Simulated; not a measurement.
# AcP (rocksalt): a single-point run

Wanted: a converged single-point run for AcP (rocksalt), and a check of what comes out. The structure is shown as the input types it.

Program: an electronic-structure code. Level of theory: Kohn-Sham DFT, with the functional, basis and potentials that each input names (as first typed). These are calculated values, not measurements.

### 1 The system as given

It takes space group Fm-3m (No. 225, cubic). Conventional cell: a = 6.313 Å, b = 6.313 Å, c = 6.313 Å, α = 90.00°, β = 90.00°, γ = 90.00°. Ac (site symmetry m-3m) has 6 P at 3.16 Å as nearest neighbours. P (site symmetry m-3m) is surrounded by 6 Ac at 3.16 Å.

As a file:

```
Ac P
1.0
     0.00000    3.15649    3.15649
     3.15649    0.00000    3.15649
     3.15649    3.15649    0.00000
Ac P
1 1
Direct
  0.50000 0.50000 0.50000
  0.00000 0.00000 0.00000
```

### 2 The run

input.yaml

```yaml
crystal:
  lattice:
    - [0.0, 3.15648766, 3.15648766]
    - [3.15648766, 0.0, 3.15648766]
    - [3.15648766, 3.15648766, 0.0]
  atoms:
    - { symbol: Ac, position: [0.5, 0.5, 0.5] }
    - { symbol: P, position: [0.0, 0.0, 0.0] }
basis:
  ecutwfc: 600
  ecutrho_ratio: 5
kpoints:
  mp_grid: { grid: [10, 10, 10] }
hamiltonian:
  xc: r2scan
  hubbard: { sites: [{ species: Ac, l: f, u_eff: 20.0 }] }
scf:
  occupations: { method: gaussian, width: 0.05 }
  max_iter: 100
output:
  forces: true
  stress: true
```

Launch:

```console
$ dft run input.yaml --threads 2 --pin off --max-ram 3072MiB --backend cpu --events-out ev --progress --plain --runs-dir out
```

What happens when this is run?

The program finished normally, with warnings (filled band counts differ across k points). That alone doesn't make the input a sound one.

The suspect setting: hamiltonian.hubbard.sites is [{species: Ac, l: f, u_eff: 20.0}]. A U of this value distorts the shell's occupations and the levels near the Fermi energy.

To check: delete hamiltonian.hubbard.sites.

Cost: of two timed runs behind this (inputs of 2 atoms), the shorter took 4.2 s of wall time and the longer 4.5 s, on 2 threads of Intel Xeon Platinum 8488C (Sapphire Rapids). Of these: r2SCAN single point, 4.2 s. The hosts were shared, so the times are rough. The program was a development build.
